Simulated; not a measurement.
# Ionising polonium step by step, Po⁶³⁺ to Po⁸³⁺

The task here is to estimate one member of a computed series from the others.

Program: a radial shooting solver on a logarithmic mesh, Libxc functionals. Level of theory: Dirac Kohn-Sham, LB94 model potential, spin-unpolarised, spherical densities, finite nucleus; open shells fill j = l - 1/2 first. These are calculated values, not measurements, unless marked.

## The system

| Item | Value |
| --- | --- |
| element | polonium (Z = 84) |
| charges | 63 to 83 |
| first configuration | [Ar] 3d3 |
| last configuration | 1s1 |

LB94 adds a gradient term to the LDA potential that gives it a −1/r tail. It is a model potential with no energy functional, so Etot and Exc are not given.

Set-up of the first run:

The run's settings:

```text
Z 84
configuration [Ar] 3d3
relativity Dirac
functional lda,pw
model_potential LB94
spin unpolarised
j_filling energy
nucleus finite rms 5.5628 fm
c 137.035999084
```

Steps of the session up to this table: Po⁶³⁺, [Ar] 3d3.

One of the session's tables, all rows but one given; the rest of the session is left out.

Radial moments (bohr):

```
level      <r>  outermost maximum (interpolated)  90 % within  nodes
2s1/2  0.06419                            0.0553        0.101      1
2p1/2  0.05247                            0.0402       0.0878      0
2p3/2  0.06146                            0.0481       0.0996      0
3s1/2        ?                                 ?            ?      ?
3p1/2   0.1501                             0.140        0.225      1
3p3/2   0.1643                             0.155        0.244      1
3d3/2   0.1405                             0.118        0.216      0
3d5/2   0.1449                             0.122        0.221      0
```

Estimate the missing values for 3s1/2.

As computed: <r>: 0.1602; outermost maximum (interpolated): 0.152; 90 % within: 0.235; nodes: 2. In the column «<r>» it lies between 3p1/2 (0.1501) and 3p3/2 (0.1643).

Caveats from the session: Spin polarisation and multiplet splitting are left out.

Run times: 21 timed runs behind this took 0.01 to 0.06 s of wall time each (median 0.03 s), on one thread (processor not recorded).
